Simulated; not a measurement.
# ZrTa2C2: properties of a relaxed candidate, part 2 of 4

The task, for ZrTa2C2: compute bands, density of states and charges, tighten the relaxation, test it by its phonons and get its elastic tensor.

DFT PBE, scalar-relativistic, plane waves, PAW.

### 3 Relaxing to 0.001 eV/Å, on the response runs' mesh and smearing

Input file input.yaml:

```yaml
crystal:
  lattice:
    - [1.5988174141, 0.9230776644, 7.6724260223]
    - [-1.5988174141, 0.9230776644, 7.6724260223]
    - [0.0, -1.8461553288, 7.6724260223]
  atoms:
    - { symbol: Zr, position: [0.0, 0.0, 0.0] }
    - { symbol: Ta, position: [0.7802412396, 0.7802412396, 0.7802412396] }
    - { symbol: Ta, position: [0.2197587604, 0.2197587604, 0.2197587604] }
    - { symbol: C, position: [0.6035423947, 0.6035423947, 0.6035423947] }
    - { symbol: C, position: [0.3964576053, 0.3964576053, 0.3964576053] }
basis:
  ecutwfc: 420
kpoints:
  mp_grid: { grid: [12, 12, 12] }
hamiltonian:
  xc: pbe
scf:
  occupations: { method: fermi_dirac, width: 0.15 }
output:
  forces: true
  stress: true
  eigenvalues: true
relax:
  adjacent_minimum: "off"
  f_tol: 0.001
  max_steps: 60
  cell: { stress_tol: 0.01 }
```

Command:

```bash
$ dft run input.yaml --threads 1 --pin off --max-ram 3072MiB --backend cpu --events-out ev --progress --plain --runs-dir out
```

Log:

```text
Warning: RAYON_NUM_THREADS=1 ignored (pool sized by the plan → 1); use --threads N
basis.fft_grid_basis auto: the FFT boxes are laid along the combinations [[1, 0, -1], [0, 1, -1], [0, 0, 1]] of the cell's own vectors, 3.198, 3.198 and 7.891 Å long. The dense box has 24×24×54 points. Along the cell's own vectors, as sized, it would have 54×54×54, 5.06 times as many. Of the 12 symmetry operations that the crystal satisfies within crystal.symmetry.tolerance (time reversal apart; of a slab, those that keep its plane) the dense box along the cell's own vectors carries 12, and the one as laid loses 8 of those. basis.fft_grid_basis: typed keeps the cell's own vectors: state it where this run's energies or levels are differenced outside the engine with another run's, or held beside a run that keeps those vectors.
band count auto-derived: 29 (N_el = 46.0; filled up to band 23; 28 by the electrons, moments and atoms)
Engine: dft, aarch64-unknown-linux-gnu
Pseudopotentials: kind: paw
Pseudopotential: Zr, paw, valence charge 12, recommended cutoff 420 eV (normal), Zr.paw
Pseudopotential: Ta, paw, valence charge 13, recommended cutoff 420 eV (normal), Ta.paw
Pseudopotential: C, paw, valence charge 4, recommended cutoff 420 eV (normal), C.paw
Functional definition: PBE
  parameter kappa = 0.804
  parameter beta = 0.06672455060314922
  exchange = pbe_x(kappa = kappa, mu = beta*pi^2/3)
  correlation = pbe_c(beta = beta)
Crystal: 5 atoms, lattice volume = 67.939 Å³
Basis set: ecut = 420 eV, 1321 PW (Γ), FFT grids on a1−a3, a2−a3, a3, exchange–correlation on 48×48×108 points (8 copies of the dense FFT grid, shifted against one another)
Bands: 29, of which v1, the nominal top of the filled ones, is band 23 counted from 1 (22 counted from 0)
Symmetry: 12 space group operations
Space group: R-3m (ITA 166), of the structure as read, at distance tolerance 4.1e-5 Å
k-points: 189 of 1728
Non-local potential: Zr, projectors of the file, l = 0: 3, l = 1: 2, l = 2: 2, l = 3: 2
Non-local potential: Ta, projectors of the file, l = 0: 3, l = 1: 2, l = 2: 2, l = 3: 1
Non-local potential: C, projectors of the file, l = 0: 2, l = 1: 2, l = 2: 1
PAW form: soft (Blöchl's): semilocal exchange-correlation on the pseudo side does not see the compensation charge
PAW one-centre angular grid: Zr, 590 points (default); XC on 64 Gauss nodes
PAW one-centre angular grid: Ta, 590 points (default); XC on 64 Gauss nodes
PAW one-centre angular grid: C, 110 points (default); XC on 64 Gauss nodes
Initial density: superposition of atomic densities (neutral atoms: chi_scale 0, normalization atom), corrected by the library's trained network
Initial wavefunctions: pseudopotential atomic-orbital guess
Functional: x = pbe(κ = 0.804, μ = 0.2195149727645171), c = pbe(β = 0.06672455060314922)
SCF iter   1: F=—  HF=-24553.913048 eV  |F-HF|=—  |Δ(HF+E_count)|=         —  Δρ=6.25e-3  dr2=3.84e-2  ethr=1.77e-3  ⟨swp⟩=4.9  Hψ=22432  notcnv=0
preconditioner: auto → Kerker (q_TF=auto, 2.557 Å⁻¹)  [metal: Δε(μ)=0.028 eV  Ē_g=7.117 eV  σ=0.150 eV  W_gap=0.05  n_scr=24 (ndim 8)  ℏωp=21.1 eV  f_vac=0.000  D(μ)=1.20/eV (n_scr^D=4)]
SCF iter   2: F=—  HF=-24553.907442 eV  |F-HF|=—  |Δ(HF+E_count)|=   5.61e-3  Δρ=3.47e-3  dr2=1.02e-2  ethr=8.36e-5  ⟨swp⟩=1.0  Hψ=6993  notcnv=0
SCF iter   3: F=—  HF=-24553.905229 eV  |F-HF|=—  |Δ(HF+E_count)|=   2.21e-3  Δρ=8.49e-4  dr2=7.06e-4  ethr=2.23e-5  ⟨swp⟩=2.1  Hψ=6836  notcnv=0
SCF iter   4: F=—  HF=-24553.905078 eV  |F-HF|=—  |Δ(HF+E_count)|=   1.51e-4  Δρ=2.43e-4  dr2=7.38e-5  ethr=1.53e-6  ⟨swp⟩=2.0  Hψ=7563  notcnv=0
SCF iter   5: F=—  HF=-24553.905050 eV  |F-HF|=—  |Δ(HF+E_count)|=   2.81e-5  Δρ=4.85e-5  dr2=1.78e-6  ethr=1.60e-7  ⟨swp⟩=2.0  Hψ=7529  notcnv=0
SCF iter   6: F=-24553.905050 eV  HF=-24553.905050 eV  |F-HF|=1.88e-8  |Δ(HF+E_count)|=   1.25e-8  Δρ=9.56e-6  dr2=5.91e-8  ethr=2.17e-10  ⟨swp⟩=4.3  Hψ=26756  notcnv=0
SCF 1 converged in 6 iterations: F = -24553.905050 eV  dr2 = 5.91e-8
relax step   1: F+E_penalty+E_count = -24553.90504970 eV  Δ(F+E_penalty+E_count) = +0.000e0 eV  max|allowed force component| = 6.260e-2 eV/Å  Δτ_max = 0.0000 Å  P = +0.098 GPa  Ω = 67.939 Å³  (6 SCF iters, dr2 threshold 1.00e-7 eV, accepted)
Crystal: 5 atoms, lattice volume = 68.427 Å³
Basis set: ecut = 420 eV, 1333 PW (Γ), FFT grids on a1−a3, a2−a3, a3, exchange–correlation on 48×48×108 points (8 copies of the dense FFT grid, shifted against one another)
Initial density: handed on by an earlier stage of this run
Initial wavefunctions: those handed on with the density
iter 1 solved again at ethr=3.46e-5 eV; its pass at ethr=3.10e-3 eV (dr2=1.59e-2 eV) is discarded
SCF iter   1: F=—  HF=-24553.899353 eV  |F-HF|=—  |Δ(HF+E_count)|=         —  Δρ=2.20e-3  dr2=1.52e-2  ethr=3.46e-5  ⟨swp⟩=1.5  Hψ=24505  notcnv=0
preconditioner: auto → Kerker (q_TF=auto, 2.554 Å⁻¹)  [metal: Δε(μ)=0.010 eV  Ē_g=7.093 eV  σ=0.150 eV  W_gap=0.02  n_scr=24 (ndim 8)  ℏωp=21.1 eV  f_vac=0.000  D(μ)=1.28/eV (n_scr^D=4)]
SCF iter   2: F=—  HF=-24553.898316 eV  |F-HF|=—  |Δ(HF+E_count)|=   1.04e-3  Δρ=1.17e-3  dr2=4.27e-3  ethr=3.30e-5  ⟨swp⟩=1.1  Hψ=5497  notcnv=0
SCF iter   3: F=—  HF=-24553.897875 eV  |F-HF|=—  |Δ(HF+E_count)|=   4.42e-4  Δρ=2.46e-4  dr2=2.17e-4  ethr=9.29e-6  ⟨swp⟩=1.5  Hψ=5656  notcnv=0
SCF iter   4: F=—  HF=-24553.897846 eV  |F-HF|=—  |Δ(HF+E_count)|=   2.84e-5  Δρ=1.14e-4  dr2=1.33e-5  ethr=4.72e-7  ⟨swp⟩=2.0  Hψ=6939  notcnv=0
SCF iter   5: F=—  HF=-24553.897843 eV  |F-HF|=—  |Δ(HF+E_count)|=   3.01e-6  Δρ=3.50e-5  dr2=1.08e-6  ethr=2.90e-8  ⟨swp⟩=2.0  Hψ=7569  notcnv=0
SCF iter   6: F=-24553.897843 eV  HF=-24553.897843 eV  |F-HF|=1.78e-8  |Δ(HF+E_count)|=   1.85e-7  Δρ=7.47e-6  dr2=4.17e-8  ethr=5.32e-10  ⟨swp⟩=6.2  Hψ=23333  notcnv=0
SCF 2 converged in 6 iterations: F = -24553.897843 eV  dr2 = 4.17e-8
relax step   2: F+E_penalty+E_count = -24553.89784314 eV  Δ(F+E_penalty+E_count) = +7.207e-3 eV  max|allowed force component| = 2.543e-1 eV/Å  Δτ_max = 0.0203 Å  P = -1.056 GPa  Ω = 68.427 Å³  energy of the carried Pulay correction = -5.778e-4 eV  (6 SCF iters, dr2 threshold 2.45e-7 eV, rejected (line search))
Crystal: 5 atoms, lattice volume = 67.946 Å³
iter 1 solved again at ethr=1.77e-5 eV; its pass at ethr=3.10e-3 eV (dr2=8.13e-3 eV) is discarded
SCF iter   1: F=—  HF=-24553.906020 eV  |F-HF|=—  |Δ(HF+E_count)|=         —  Δρ=1.72e-3  dr2=7.98e-3  ethr=1.77e-5  ⟨swp⟩=2.1  Hψ=25473  notcnv=0
preconditioner: auto → Kerker (q_TF=auto, 2.557 Å⁻¹)  [metal: Δε(μ)=0.028 eV  Ē_g=7.105 eV  σ=0.150 eV  W_gap=0.05  n_scr=24 (ndim 8)  ℏωp=21.1 eV  f_vac=0.000  D(μ)=1.22/eV (n_scr^D=4)]
SCF iter   2: F=—  HF=-24553.905482 eV  |F-HF|=—  |Δ(HF+E_count)|=   5.38e-4  Δρ=9.36e-4  dr2=2.25e-3  ethr=1.74e-5  ⟨swp⟩=1.1  Hψ=5495  notcnv=0
SCF iter   3: F=—  HF=-24553.905253 eV  |F-HF|=—  |Δ(HF+E_count)|=   2.30e-4  Δρ=1.70e-4  dr2=9.11e-5  ethr=4.89e-6  ⟨swp⟩=1.4  Hψ=5655  notcnv=0
SCF iter   4: F=—  HF=-24553.905225 eV  |F-HF|=—  |Δ(HF+E_count)|=   2.77e-5  Δρ=7.80e-5  dr2=5.71e-6  ethr=1.98e-7  ⟨swp⟩=2.0  Hψ=6932  notcnv=0
SCF iter   5: F=—  HF=-24553.905225 eV  |F-HF|=—  |Δ(HF+E_count)|=   3.80e-7  Δρ=2.40e-5  dr2=6.51e-7  ethr=1.24e-8  ⟨swp⟩=2.0  Hψ=7572  notcnv=0
SCF iter   6: F=—  HF=-24553.905225 eV  |F-HF|=—  |Δ(HF+E_count)|=   9.10e-8  Δρ=5.81e-6  dr2=2.61e-8  ethr=1.41e-9  ⟨swp⟩=2.0  Hψ=7054  notcnv=0
SCF iter   7: F=—  HF=-24553.905225 eV  |F-HF|=—  |Δ(HF+E_count)|=   2.63e-9  Δρ=1.16e-6  dr2=1.21e-9  ethr=5.68e-11  ⟨swp⟩=2.4  Hψ=8321  notcnv=0
SCF iter   8: F=—  HF=-24553.905225 eV  |F-HF|=—  |Δ(HF+E_count)|=  3.17e-10  Δρ=2.29e-7  dr2=4.34e-11  ethr=2.63e-12  ⟨swp⟩=2.1  Hψ=7973  notcnv=0
SCF iter   9: F=-24553.905225 eV  HF=-24553.905225 eV  |F-HF|=1.09e-11  |Δ(HF+E_count)|=  2.18e-11  Δρ=4.40e-8  dr2=1.37e-12  ethr=1.00e-12  ⟨swp⟩=5.0  Hψ=24388  notcnv=0
SCF 3 converged in 9 iterations: F = -24553.905225 eV  dr2 = 1.37e-12
relax step   3: F+E_penalty+E_count = -24553.90522460 eV  Δ(F+E_penalty+E_count) = -1.749e-4 eV  max|allowed force component| = 2.417e-2 eV/Å  Δτ_max = 0.0040 Å  P = +0.237 GPa  Ω = 67.946 Å³  energy of the carried Pulay correction = -7.747e-6 eV  (9 SCF iters, accepted)
Crystal: 5 atoms, lattice volume = 68.064 Å³
iter 1 solved again at ethr=5.88e-7 eV; its pass at ethr=3.10e-3 eV (dr2=2.71e-4 eV) is discarded
SCF iter   1: F=—  HF=-24553.905147 eV  |F-HF|=—  |Δ(HF+E_count)|=         —  Δρ=3.66e-4  dr2=2.60e-4  ethr=5.88e-7  ⟨swp⟩=2.4  Hψ=27368  notcnv=0
preconditioner: auto → Kerker (q_TF=auto, 2.556 Å⁻¹)  [metal: Δε(μ)=0.021 eV  Ē_g=7.098 eV  σ=0.150 eV  W_gap=0.04  n_scr=24 (ndim 8)  ℏωp=21.1 eV  f_vac=0.000  D(μ)=1.23/eV (n_scr^D=4)]
SCF iter   2: F=—  HF=-24553.905100 eV  |F-HF|=—  |Δ(HF+E_count)|=   4.64e-5  Δρ=1.08e-4  dr2=4.08e-5  ethr=5.65e-7  ⟨swp⟩=2.0  Hψ=6084  notcnv=0
SCF iter   3: F=—  HF=-24553.905095 eV  |F-HF|=—  |Δ(HF+E_count)|=   4.89e-6  Δρ=3.94e-5  dr2=5.24e-6  ethr=8.86e-8  ⟨swp⟩=1.5  Hψ=5664  notcnv=0
SCF iter   4: F=-24553.905094 eV  HF=-24553.905095 eV  |F-HF|=1.97e-7  |Δ(HF+E_count)|=   8.07e-7  Δρ=1.32e-5  dr2=2.57e-7  ethr=5.69e-10  ⟨swp⟩=4.3  Hψ=22922  notcnv=0
SCF 4 converged in 4 iterations: F = -24553.905094 eV  dr2 = 2.57e-7
relax step   4: F+E_penalty+E_count = -24553.90509432 eV  Δ(F+E_penalty+E_count) = +1.303e-4 eV  max|allowed force component| = 1.383e-2 eV/Å  Δτ_max = 0.0009 Å  P = -0.223 GPa  Ω = 68.064 Å³  energy of the carried Pulay correction = -1.478e-4 eV  (4 SCF iters, dr2 threshold 2.62e-7 eV, accepted)
Crystal: 5 atoms, lattice volume = 67.977 Å³
iter 1 solved again at ethr=2.00e-7 eV; its pass at ethr=3.10e-3 eV (dr2=9.21e-5 eV) is discarded
SCF iter   1: F=—  HF=-24553.905272 eV  |F-HF|=—  |Δ(HF+E_count)|=         —  Δρ=2.56e-4  dr2=8.87e-5  ethr=2.00e-7  ⟨swp⟩=2.1  Hψ=27636  notcnv=0
preconditioner: auto → Kerker (q_TF=auto, 2.556 Å⁻¹)  [metal: Δε(μ)=0.024 eV  Ē_g=7.108 eV  σ=0.150 eV  W_gap=0.04  n_scr=24 (ndim 8)  ℏωp=21.1 eV  f_vac=0.000  D(μ)=1.23/eV (n_scr^D=4)]
SCF iter   2: F=—  HF=-24553.905245 eV  |F-HF|=—  |Δ(HF+E_count)|=   2.70e-5  Δρ=8.40e-5  dr2=1.11e-5  ethr=1.93e-7  ⟨swp⟩=2.0  Hψ=6901  notcnv=0
SCF iter   3: F=—  HF=-24553.905244 eV  |F-HF|=—  |Δ(HF+E_count)|=   1.54e-6  Δρ=2.69e-5  dr2=8.35e-7  ethr=2.41e-8  ⟨swp⟩=2.0  Hψ=6094  notcnv=0
SCF iter   4: F=-24553.905244 eV  HF=-24553.905244 eV  |F-HF|=8.16e-9  |Δ(HF+E_count)|=   1.36e-7  Δρ=4.74e-6  dr2=1.74e-8  ethr=3.20e-10  ⟨swp⟩=5.2  Hψ=18603  notcnv=0
SCF 5 converged in 4 iterations: F = -24553.905244 eV  dr2 = 1.74e-8
relax step   5: F+E_penalty+E_count = -24553.90524363 eV  Δ(F+E_penalty+E_count) = -1.493e-4 eV  max|allowed force component| = 8.132e-3 eV/Å  Δτ_max = 0.0012 Å  P = +0.095 GPa  Ω = 67.977 Å³  energy of the carried Pulay correction = -4.518e-5 eV  (4 SCF iters, dr2 threshold 1.47e-7 eV, accepted)
Crystal: 5 atoms, lattice volume = 68.000 Å³
iter 1 solved again at ethr=4.66e-8 eV; its pass at ethr=3.10e-3 eV (dr2=2.14e-5 eV) is discarded
SCF iter   1: F=—  HF=-24553.905246 eV  |F-HF|=—  |Δ(HF+E_count)|=         —  Δρ=9.19e-5  dr2=2.10e-5  ethr=4.66e-8  ⟨swp⟩=2.4  Hψ=27828  notcnv=0
preconditioner: auto → Kerker (q_TF=auto, 2.556 Å⁻¹)  [metal: Δε(μ)=0.023 eV  Ē_g=7.104 eV  σ=0.150 eV  W_gap=0.04  n_scr=24 (ndim 8)  ℏωp=21.1 eV  f_vac=0.000  D(μ)=1.23/eV (n_scr^D=4)]
SCF iter   2: F=—  HF=-24553.905230 eV  |F-HF|=—  |Δ(HF+E_count)|=   1.61e-5  Δρ=2.99e-5  dr2=3.84e-6  ethr=4.56e-8  ⟨swp⟩=1.9  Hψ=5867  notcnv=0
SCF iter   3: F=—  HF=-24553.905229 eV  |F-HF|=—  |Δ(HF+E_count)|=   4.61e-7  Δρ=1.20e-5  dr2=5.77e-7  ethr=8.35e-9  ⟨swp⟩=1.5  Hψ=5642  notcnv=0
SCF iter   4: F=-24553.905229 eV  HF=-24553.905229 eV  |F-HF|=2.50e-8  |Δ(HF+E_count)|=   8.83e-8  Δρ=5.14e-6  dr2=3.35e-8  ethr=1.25e-10  ⟨swp⟩=3.4  Hψ=21103  notcnv=0
SCF 6 converged in 4 iterations: F = -24553.905229 eV  dr2 = 3.35e-8
relax step   6: F+E_penalty+E_count = -24553.90522918 eV  Δ(F+E_penalty+E_count) = +1.445e-5 eV  max|allowed force component| = 5.227e-5 eV/Å  Δτ_max = 0.0003 Å  P = -0.001 GPa  Ω = 68.000 Å³  energy of the carried Pulay correction = -7.234e-5 eV  (4 SCF iters, dr2 threshold 5.76e-8 eV, accepted)
Initial wavefunctions: pseudopotential atomic-orbital guess (no wavefunctions were taken with the density)
iter 1 solved again at ethr=1.29e-8 eV; its pass at ethr=3.10e-3 eV (dr2=5.95e-6 eV) is discarded
SCF iter   1: F=—  HF=-24553.905303 eV  |F-HF|=—  |Δ(HF+E_count)|=         —  Δρ=5.71e-5  dr2=8.23e-8  ethr=1.29e-8  ⟨swp⟩=4.0  Hψ=39830  notcnv=0
preconditioner: auto → Kerker (q_TF=auto, 2.556 Å⁻¹)  [metal: Δε(μ)=0.023 eV  Ē_g=7.105 eV  σ=0.150 eV  W_gap=0.04  n_scr=24 (ndim 8)  ℏωp=21.1 eV  f_vac=0.000  D(μ)=1.23/eV (n_scr^D=4)]
SCF iter   2: F=—  HF=-24553.905292 eV  |F-HF|=—  |Δ(HF+E_count)|=   1.02e-5  Δρ=2.90e-5  dr2=2.99e-8  ethr=1.79e-10  ⟨swp⟩=2.1  Hψ=7181  notcnv=0
SCF iter   3: F=—  HF=-24553.905294 eV  |F-HF|=—  |Δ(HF+E_count)|=   1.46e-6  Δρ=2.02e-6  dr2=3.31e-9  ethr=6.49e-11  ⟨swp⟩=1.0  Hψ=5490  notcnv=0
SCF iter   4: F=—  HF=-24553.905294 eV  |F-HF|=—  |Δ(HF+E_count)|=   1.74e-9  Δρ=1.16e-6  dr2=7.28e-10  ethr=7.19e-12  ⟨swp⟩=2.2  Hψ=6902  notcnv=0
SCF iter   5: F=—  HF=-24553.905294 eV  |F-HF|=—  |Δ(HF+E_count)|=   1.87e-9  Δρ=7.80e-8  dr2=3.85e-12  ethr=1.58e-12  ⟨swp⟩=2.0  Hψ=7314  notcnv=0
SCF iter   6: F=-24553.905294 eV  HF=-24553.905294 eV  |F-HF|=7.28e-12  |Δ(HF+E_count)|=  7.28e-12  Δρ=2.62e-8  dr2=4.25e-13  ethr=1.00e-12  ⟨swp⟩=5.2  Hψ=21349  notcnv=0
SCF 7 converged in 6 iterations: F = -24553.905294 eV  dr2 = 4.25e-13
relax step   7: F+E_penalty+E_count = -24553.90529381 eV  Δ(F+E_penalty+E_count) = -6.462e-5 eV  max|allowed force component| = 1.031e-4 eV/Å  Δτ_max = 0.0000 Å  P = +0.001 GPa  Ω = 68.000 Å³  stress off target by 1.19e-3 GPa  SCF on the basis re-selected at this cell (its energy is not comparable with the rows above)  (6 SCF iters)
basis re-selected at this cell: Δ(F+E_penalty+E_count) = -6.462e-5 eV, ΔP = +0.001 GPa vs the last step (what re-selecting the basis moved, of the pressure what is left beyond the Pulay correction that the steps carried, after the strain that the cell walked since its last selection, with what the two solves' SCF thresholds leave and, on support functions, any second-order correction that the steps lacked; it is no measure of the basis error at this ecutwfc). This SCF's stress stands 1.19e-3 GPa from its target on what of the cell is left free (relax.cell.stress_tol is 1.00e-2 GPa) and its largest allowed force component is 1.03e-4 eV/Å (relax.f_tol is 1.00e-3 eV/Å): within both
SCF converged after 6 iterations
Free energy (F): -24553.905294 eV
Harris-Foulkes:  -24553.905294 eV  (|F-HF|=7.28e-12)
Internal energy: -24553.808772 eV  (E = F + TS)
E sigma→0 (E₀):  -24553.857033 eV
Entropy (-TS):   -0.096522 eV (-19.304 meV/atom)
Fermi energy:    17.092846 eV
--- Per-component energies (eV) ---
  E_band       = -254.534049
  E_kinetic    = 1243.210901
  E_local      = -1808.487311  (includes V_loc(G=0)·N_el)
  E_nonlocal   = 159.088445
  E_hartree    = 595.662972
  E_xc         = -697.433512
  E_vxc        = -721.806665  (∫ρ·V_xc dr)
  E_paw        = -19944.140554  (= ΣΔE_a)
  E_vpaw       = -317.865654  (= ΣTr[D̂ρ^β])
  E_aug_tail   = 0.000297  (compensation charges beyond the density's cutoff)
  E_ewald      = -4101.710010
  E_smearing   = -0.096522  (= −TS)
  E_closure    = -0.000000  (closes the sum)
  Σ components = -24553.905294   (vs F -24553.905294, Δ=0.00e0)
--- Forces (eV/Å), atoms counted from 1 ---
  atom   1  Zr     0.00000000     0.00000000     0.00000000
  atom   2  Ta     0.00000000    -0.00000000    -0.00007801
  atom   3  Ta     0.00000000     0.00000000     0.00007801
  atom   4  C     -0.00000000     0.00000000    -0.00010309
  atom   5  C      0.00000000    -0.00000000     0.00010309
  max |Σ_I F_I| component: 9.25e-18 eV/Å
--- Stress (GPa, compression-positive) ---
        0.001195       0.000000       0.000000
        0.000000       0.001195      -0.000000
        0.000000      -0.000000      -0.000238
  P = ⅓ Tr σ = 0.0007 GPa (0.007 kbar)
--- Band table (eV; the first three rows and the last of 189) ---
  k-point 0: bands = ["-50.8032", "-50.7738", "-31.3606", "-17.4902", "-17.1528", "-17.1528", "-17.1474", "-17.0941", "-17.0941", "-9.6370", "-9.0637", "-9.0637", "4.6876", "6.1158", "10.4258", "12.8882", "13.4817", "13.4817", "14.5359", "14.5359", "14.9618", "17.2478", "17.7589", "17.7589", "18.3694", "18.3694", "18.6356", "18.6356", "19.3384"]
  k-point 1: bands = ["-50.8012", "-50.7727", "-31.3535", "-17.4816", "-17.2065", "-17.1614", "-17.1273", "-17.1202", "-17.0995", "-9.6246", "-9.1270", "-9.0771", "4.8263", "6.1456", "10.6175", "12.7550", "13.5616", "13.5797", "13.9163", "14.5140", "15.1968", "17.1541", "17.4738", "17.6878", "17.7678", "18.0970", "18.9796", "19.2822", "20.3833"]
  k-point 2: bands = ["-50.7955", "-50.7695", "-31.3341", "-17.4593", "-17.2961", "-17.2034", "-17.1843", "-17.1148", "-17.1148", "-9.5906", "-9.2960", "-9.1136", "5.2092", "6.2068", "11.1389", "12.5965", "12.9976", "13.6811", "13.7599", "14.4110", "15.2091", "16.2159", "16.9063", "17.7260", "18.0681", "18.5178", "19.3316", "19.9851", "20.2260"]
  k-point 188: bands = ["-50.8033", "-50.7739", "-31.3606", "-17.4981", "-17.1529", "-17.1529", "-17.1386", "-17.0941", "-17.0941", "-9.6396", "-9.0637", "-9.0637", "4.9574", "5.7255", "10.8209", "12.3745", "13.6251", "13.6251", "14.3055", "14.3055", "15.7172", "16.4981", "17.2325", "17.2325", "19.0528", "19.0528", "19.7035", "19.7035", "20.3056"]
--- Relaxed structure (6 steps of the walk, 5 accepted, 1 SCFs on fresh bases) ---
  F+E_penalty+E_count = -24553.90529381 eV   max|allowed force component| = 1.031e-4 eV/Å   (the final SCF, on the basis selected at the relaxed cell)
  cell:  # Å, volume = 68.0002 Å³
    - [1.599686315020591, 0.923579324596099, 7.670966680162853]
    - [-1.599686315020591, 0.923579324596099, 7.670966680162853]
    - [-2.682092803793539e-34, -1.8471586491921967, 7.670966680162853]
  atoms:
    - { symbol: Zr, position: [1.5073228649667523e-20, 1.5073228649667523e-20, 1.50732286496676e-20] }
    - { symbol: Ta, position: [0.7801036584365147, 0.7801036584365147, 0.7801036584365147] }
    - { symbol: Ta, position: [0.2198963415634854, 0.2198963415634854, 0.2198963415634854] }
    - { symbol: C, position: [0.6035116547668056, 0.6035116547668056, 0.6035116547668057] }
    - { symbol: C, position: [0.3964883452331942, 0.3964883452331942, 0.3964883452331943] }
```

Run time: 1.9 min. Hardware: 1 thread of Arm Neoverse V2, shared host; peak memory 0.58 GiB.

The steps of the relaxation:

| step | energy from step 1 (eV/cell) | largest force component (eV/Å) | pressure (GPa) | volume (Å³) |
| --- | --- | --- | --- | --- |
| 1 | 0.0000 | 0.0626 | 0.10 | 67.94 |
| 2 | 0.0072 | 0.2543 | -1.06 | 68.43 |
| 3 | -0.0002 | 0.0242 | 0.24 | 67.95 |
| 4 | 0.0000 | 0.0138 | -0.22 | 68.06 |
| 5 | -0.0002 | 0.0081 | 0.09 | 67.98 |
| 6 | -0.0002 | 0.0001 | 0.00 | 68.00 |
| 7 | -0.0002 | 0.0001 | 0.00 | 68.00 |

Step 1 is the start. Step 7 repeats the geometry before it on a plane-wave basis chosen anew for that cell, so its energy need not be comparable with the rows above. Step 2 was tried and not accepted.

Lengths and angles in the start's conventional setting:

|  | before | after | change |
| --- | --- | --- | --- |
| a (Å) | 3.198 | 3.199 | +0.1 % |
| b (Å) | 3.198 | 3.199 | +0.1 % |
| c (Å) | 23.017 | 23.013 | 0.0 % |
| volume (Å³/atom) | 13.59 | 13.60 | +0.1 % |
| shortest distance (Å) | 2.181 | 2.180 | -0.1 % |
| space group (0.01 Å) | R-3m | R-3m | same |

Forces and stress were held to the start's 12 operations: a distortion of lower symmetry was not tested.

[end of part 2 of 4]
